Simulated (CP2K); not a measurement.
**C3H5BF (SMILES B/C([CH2])=C\F): GFN1-xTB**

We compute energy and gradient of C3H5BF. 

The calculation is run with CP2K 2026.2.

1 further run of the same task is left out (set aside as unsound or not needed).

### 1 The system as given

The species is C3H5BF (10 atoms), meant as a doublet with charge 0. As SMILES, `B/C([CH2])=C\F`. Geometry: relaxed at GFN2-xTB. This is one conformer, not always the lowest.

Bond lengths: B1–C2 1.559 Å, C2–C3 1.385 Å, C2–C4 1.386 Å, C4–F5 1.337 Å, B1–H6 1.168 Å, B1–H7 1.167 Å, C3–H8 1.073 Å, C3–H9 1.078 Å, C4–H10 1.081 Å. Some angles: B1–C2–C3 121.0°, B1–C2–C4 121.0°, C3–C2–C4 118.0°, C2–C4–F5 122.4°, C2–B1–H6 119.2°, C2–B1–H7 120.4°, C2–C3–H8 120.8°, C2–C3–H9 121.7°, C2–C4–H10 125.5°, F5–C4–H10 112.1°.

### 2 Energy and gradient at GFN1-xTB

The input, molecule.xyz:

```xyz
10

B     -1.288640    -0.033900    -0.785130
C      0.026970    -0.010660     0.051460
C      0.055630    -0.489360     1.351190
C      1.204650     0.487600    -0.484050
F      1.277890     0.970760    -1.728300
H     -2.270730    -0.428900    -0.290720
H     -1.291140     0.334800    -1.892030
H     -0.830400    -0.882880     1.811950
H      0.961040    -0.488660     1.935960
H      2.154710     0.541190     0.029680
```

The input, gas.inp:

```
&force_eval
   method Quickstep
   &dft
      charge 0
      multiplicity 2
      uks T
      ! Quickstep
      &qs
         method XTB
         eps_default 1.0E-10
         &xtb
            gfn_type TBLITE
            &tblite
               method GFN1
            &end
            check_atomic_charges F
         &end
      &end
      ! isolated system
      &poisson
         periodic NONE
         poisson_solver ANALYTIC
      &end
      &scf
         scf_guess CORE
         eps_scf 1.0E-06
         max_scf 88
         added_mos 2
         max_diis 12
         &diagonalization
            algorithm STANDARD
         &end
         &mixing
            method DIRECT_P_MIXING
            alpha 0.4
         &end
         &smear ON
            method FERMI_DIRAC
            electronic_temperature [K] 300
         &end
      &end
      &print
         &moments
            periodic F
            reference COM
            max_moment 1
         &end
         &mo ON
            energies T
            occupation_numbers T
            ndigits 6
            &each
               qs_scf 0
            &end
            add_last NUMERIC
         &end
         &hirshfeld OFF
         &end
      &end
   &end
   ! structure
   &subsys
      ! vacuum box
      &cell
         abc [angstrom] 20.4 17.9 19.8
         periodic NONE
      &end
      &topology
         coord_file_name molecule.xyz
         coord_file_format XYZ
         &center_coordinates
         &end
      &end
   &end
   &print
      &forces ON
      &end
   &end
&end

&global
   project gas
   run_type ENERGY_FORCE
   print_level MEDIUM
&end
```

Launch:

```bash
$ OMP_NUM_THREADS=1 cp2k.psmp -i gas.inp > gas.out 2>&1
```

The program printed:

```text
CP2K| version string:                                       CP2K version 2026.2
 CP2K| Input file name                                                   gas.inp

 GLOBAL| Basis set file name                                           BASIS_SET
 GLOBAL| Potential file name                                           POTENTIAL
 GLOBAL| Coordinate file name                                       molecule.xyz
 GLOBAL| Method name                                                        CP2K
 GLOBAL| Project name                                                        gas
 GLOBAL| Run type                                                   ENERGY_FORCE
 GLOBAL| FFT library                                                       FFTW3
 GLOBAL| Diagonalization library                                       ScaLAPACK
 GLOBAL| Global print level                                               MEDIUM
 GLOBAL| Total number of message passing processes                             1
 GLOBAL| Number of threads for this process                                    1
 GLOBAL| CPU model name                                                  UNKNOWN

 CELL| Volume [angstrom^3]:                                          7230.168000
 CELL| Vector a [angstrom]:      20.400     0.000     0.000   |a| =    20.400000
 CELL| Vector b [angstrom]:       0.000    17.900     0.000   |b| =    17.900000
 CELL| Vector c [angstrom]:       0.000     0.000    19.800   |c| =    19.800000
 CELL| Angle (b,c), alpha [degree]:                                    90.000000
 CELL| Angle (a,c), beta  [degree]:                                    90.000000
 CELL| Angle (a,b), gamma [degree]:                                    90.000000
 CELL| Numerically orthorhombic:                                             YES
 CELL| Periodicity                                                          NONE

 GENERATE|  Preliminary Number of Bonds generated:                             0
 GENERATE|  Achieved consistency in connectivity generation.

                  #####   #####        #     #   #     #       #
                 #     # #     #      #    ##### #     #   # #####  ####
                 #     # #           #       #   ###   #       #   #    #
                 #     #  #####     #        #   #  #  #   #   #   ######
                 #   # #       #   #         #   #   # #   #   #   #
                 #    #  #     #  #          #   #  #  # # #   #    #   #
                  #### #  #####  #           #   ###   ##  #   #     ###

                                   GFN1-xTB
                                 Version 0.0

 xTB| Parameter file                                             xTB1_parameters
 xTB| Basis expansion STO-NG                                                   6
 xTB| Basis expansion STO-NG for Hydrogen                                      4
 xTB| Repulsive pair potential accuracy                               0.1000E-09
 xTB| Repulsive enhancement factor                                      0.000000
 xTB| Halogen interaction potential                                            T
 xTB| Halogen interaction potential cutoff radius                         20.000
 xTB| Nonbonded interactions                                                   F
 xTB| vdW potential type:                                              DFTD3(BJ)
 xTB| D3 Dispersion: Parameter                                         dftd3.dat
 xTB| Huckel constants ks kp kd                        1.850     2.250     2.000
 xTB| Huckel constants ksp k2sh                                  2.080     2.850
 xTB| Mataga-Nishimoto exponent                                            2.000
 xTB| Repulsion potential exponent                                         1.500
 xTB| Coordination number scaling kcn(s) kcn(p) kc     0.006    -0.003    -0.005
 xTB| Electronegativity scaling                                           -0.007
 xTB| Halogen potential scaling kxr kx2                          1.300     0.440
 xTB| SCC mixer:                                                       AUTO
 xTB| tblite accuracy:                                                 1.000E+00
 xTB| tblite SCC mixer damping:                                            0.400
 xTB| tblite SCC mixer iterations:                                           250
 xTB| tblite SCC mixer memory:                                               250
 xTB| tblite SCC mixer solver:                                         GVD
 xTB| tblite SCC mixer omega0:                                         1.000E-02
 xTB| tblite SCC mixer min weight:                                     1.000E+00
 xTB| tblite SCC mixer max weight:                                     1.000E+05
 xTB| tblite SCC mixer weight factor:                                  1.000E-02

 ATOMIC KIND INFORMATION

  1. Atomic kind: B                                     Number of atoms:       1

     Orbital Basis Set                                                 B _STO-6G

       Number of orbital shell sets:                                           2
       Number of orbital shells:                                               2
       Number of primitive Cartesian functions:                               12
       Number of Cartesian basis functions:                                    4
       Number of spherical basis functions:                                    4
       Norm type:                                                              3

     AE Potential information for                                          Boron
       Gaussian exponent of the core charge distribution:               2.974420
       Electronic configuration (s p d ...):                       2   1   0   0

[... 119 lines left out ...]
 Number of orbital functions:                                                 30
 Number of independent orbital functions:                                     30

 SCF WAVEFUNCTION OPTIMIZATION

  Step     Update method      Time    Convergence         Total energy    Change
  ------------------------------------------------------------------------------
     1 TBLite/Diag 0.40E+00    0.0     0.32983039       -15.2644082931 -1.53E+01
     2 TBLite/Diag 0.40E+00    0.0     0.43338284       -15.3936627500 -1.29E-01
     3 TBLite/Diag 0.40E+00    0.0     0.23584168       -15.4608433745 -6.72E-02
     4 TBLite/Diag 0.40E+00    0.0     0.01441102       -15.4614516530 -6.08E-04
     5 TBLite/Diag 0.40E+00    0.0     0.00746620       -15.4615163838 -6.47E-05
     6 TBLite/Diag 0.40E+00    0.0     0.00556399       -15.4615906159 -7.42E-05
     7 TBLite/Diag 0.40E+00    0.0     0.00109674       -15.4615925562 -1.94E-06
     8 TBLite/Diag 0.40E+00    0.0     0.00090634       -15.4615934077 -8.51E-07
     9 TBLite/Diag 0.40E+00    0.0     0.00025182       -15.4615935690 -1.61E-07
    10 TBLite/Diag 0.40E+00    0.0     0.00009710       -15.4615935787 -9.70E-09
    11 TBLite/Diag 0.40E+00    0.0     0.00002615       -15.4615935801 -1.46E-09
    12 TBLite/Diag 0.40E+00    0.0     0.00000398       -15.4615935802 -2.41E-11
    13 TBLite/Diag 0.40E+00    0.0     0.00000218       -15.4615935802 -1.63E-11
    14 TBLite/Diag 0.40E+00    0.0     0.00000055       -15.4615935802 -1.94E-13

  *** SCF run converged in    14 steps ***

  Core Hamiltonian energy:                                    -15.63994153903822
  Repulsive potential energy:                                   0.17382942071940
  Electrostatic energy:                                         0.01605922530018
  Self-consistent dispersion energy:                            0.00000000000000
  Non-self consistent dispersion energy:                       -0.00285152053582
  Correction for halogen bonding:                               0.00000000000000
  Electronic entropic energy:                                  -0.00000003761210
  Fermi energy:                                                -0.36400183817831

  Total energy:                                               -15.46159358016762
  Total energy (extrapolated to T->0):                        -15.46159356136158

 MULLIKEN POPULATION ANALYSIS

 # Atom  Element  Kind  Atomic population (alpha,beta)   Net charge  Spin moment
      1   B          1           1.391196     1.395760     0.213044    -0.004564
      2   C          2           1.983065     2.110567    -0.093633    -0.127502
      3   C          2           2.364524     1.701749    -0.066274     0.662775
[... 6 lines of this table left out ...]
     10   H          4           0.466555     0.497202     0.036243    -0.030647
 # Total charge and spin        13.999999    13.000001    -0.000000

 TB_DIPOLE| Dipole type                                             non-periodic
 TB_DIPOLE| Ref. Point [Bohr]      20.03855761      17.28312057      17.90209334
 TB_DIPOLE| Moment [a.u.]           0.07979382      -0.20678487       0.60689492
 TB_DIPOLE| Moment [Debye]          0.20281565      -0.52559466       1.54257287
 TB_DIPOLE| Derivative [a.u.]       0.00000000       0.00000000       0.00000000

 MO| ALPHA EIGENVALUES AND OCCUPATION NUMBERS
 MO|
 MO|  Index      Eigenvalue [a.u.]        Eigenvalue [eV]             Occupation
 MO|      1              -0.871474             -23.714023               1.000000
 MO|      2              -0.676829             -18.417446               1.000000
 MO|      3              -0.648029             -17.633769               1.000000
[... 26 lines of this table left out ...]
 MO|     30               0.570161              15.514858               0.000000
 MO| Sum:                                                              13.999999
 MO| E(Fermi):           -0.364002 a.u.         -9.904994 eV

 MO| BETA EIGENVALUES AND OCCUPATION NUMBERS
 MO|
 MO|  Index      Eigenvalue [a.u.]        Eigenvalue [eV]             Occupation
 MO|      1              -0.865689             -23.556582               1.000000
 MO|      2              -0.665769             -18.116488               1.000000
 MO|      3              -0.636234             -17.312796               1.000000
[... 11 lines of this table left out ...]
 MO|     15              -0.304685              -8.290904               0.000000
 MO| Sum:                                                              13.000001
 MO| E(Fermi):           -0.364002 a.u.         -9.904994 eV

 ENERGY| Total FORCE_EVAL ( QS ) energy [hartree]            -15.461593580167625

 FORCES| Atomic forces [hartree/bohr]
 FORCES|   Atom     x               y               z               |f|
 FORCES|      1  1.07921640E-02  3.66968688E-04  6.21420926E-03   1.24588068E-02
 FORCES|      2 -1.00714826E-03  3.63031733E-03 -1.02208053E-02   1.08930443E-02
 FORCES|      3 -2.50294097E-04 -7.98832380E-04  1.77508928E-03   1.96258051E-03
[... 7 lines of this table left out ...]
 FORCES| Sum     1.95590072E-16 -3.29597460E-17  2.71050543E-16
 FORCES| Total atomic force                                       3.35872324E-16

 MEMORY| Estimated peak process memory [MiB]                                 144

 -------------------------------------------------------------------------------
 ----                             MULTIGRID INFO                            ----
 -------------------------------------------------------------------------------
 total grid count     :          2256              cutoff [a.u.]            1.00

 -------------------------------------------------------------------------------
 -                                                                             -
 -                                T I M I N G                                  -
 -                                                                             -
 -------------------------------------------------------------------------------
 SUBROUTINE                       CALLS  ASD         SELF TIME        TOTAL TIME
                                MAXIMUM       AVERAGE  MAXIMUM  AVERAGE  MAXIMUM
 CP2K                                 1  1.0    0.004    0.004    0.084    0.084
 qs_forces                            1  2.0    0.000    0.000    0.069    0.069
 qs_energies                          1  3.0    0.000    0.000    0.063    0.063
 scf_env_do_scf                       1  4.0    0.000    0.000    0.056    0.056
 scf_env_do_scf_inner_loop           14  5.0    0.002    0.002    0.056    0.056
 qs_scf_new_mos                      14  6.0    0.000    0.000    0.047    0.047
 cp_dbcsr_plus_fm_fm_t               32  7.9    0.000    0.000    0.028    0.028
 calculate_dm_sparse                 30  7.0    0.000    0.000    0.026    0.026
 dbcsr_multiply_generic              32  8.9    0.001    0.001    0.021    0.021
 copy_dbcsr_to_fm                    56  7.4    0.001    0.001    0.010    0.010
 make_m2s                            64  9.9    0.001    0.001    0.010    0.010
 dbcsr_complete_redistribute        119  9.2    0.005    0.005    0.009    0.009
 qs_diis_b_step                      13  7.0    0.000    0.000    0.008    0.008
 qs_init_subsys                       1  2.0    0.002    0.002    0.008    0.008
 eigensolver                         29  7.0    0.001    0.001    0.007    0.007
 -------------------------------------------------------------------------------

 -------------------------------------------------------------------------------
```

Run time: 0.49 s. Hardware: 1 thread of Arm Neoverse N1, shared host; peak memory 0.14 GiB.

### 3 Summary of results

At GFN1-xTB:

| quantity | value |
| --- | --- |
| total energy | -15.46159 Eh |
| dipole moment (from atomic charges alone) | 1.64 D |
| HOMO energy (highest over α and β) | -10.25 eV |
| LUMO energy (lowest over α and β) | -9.56 eV |
| largest force on an atom | 0.641 eV/Å |

In words: The dipole comes from point charges on the atoms alone, without atomic dipoles, so it is partial. The largest force is 0.64 eV/Å: the shape isn't a stationary point for this species at this level.
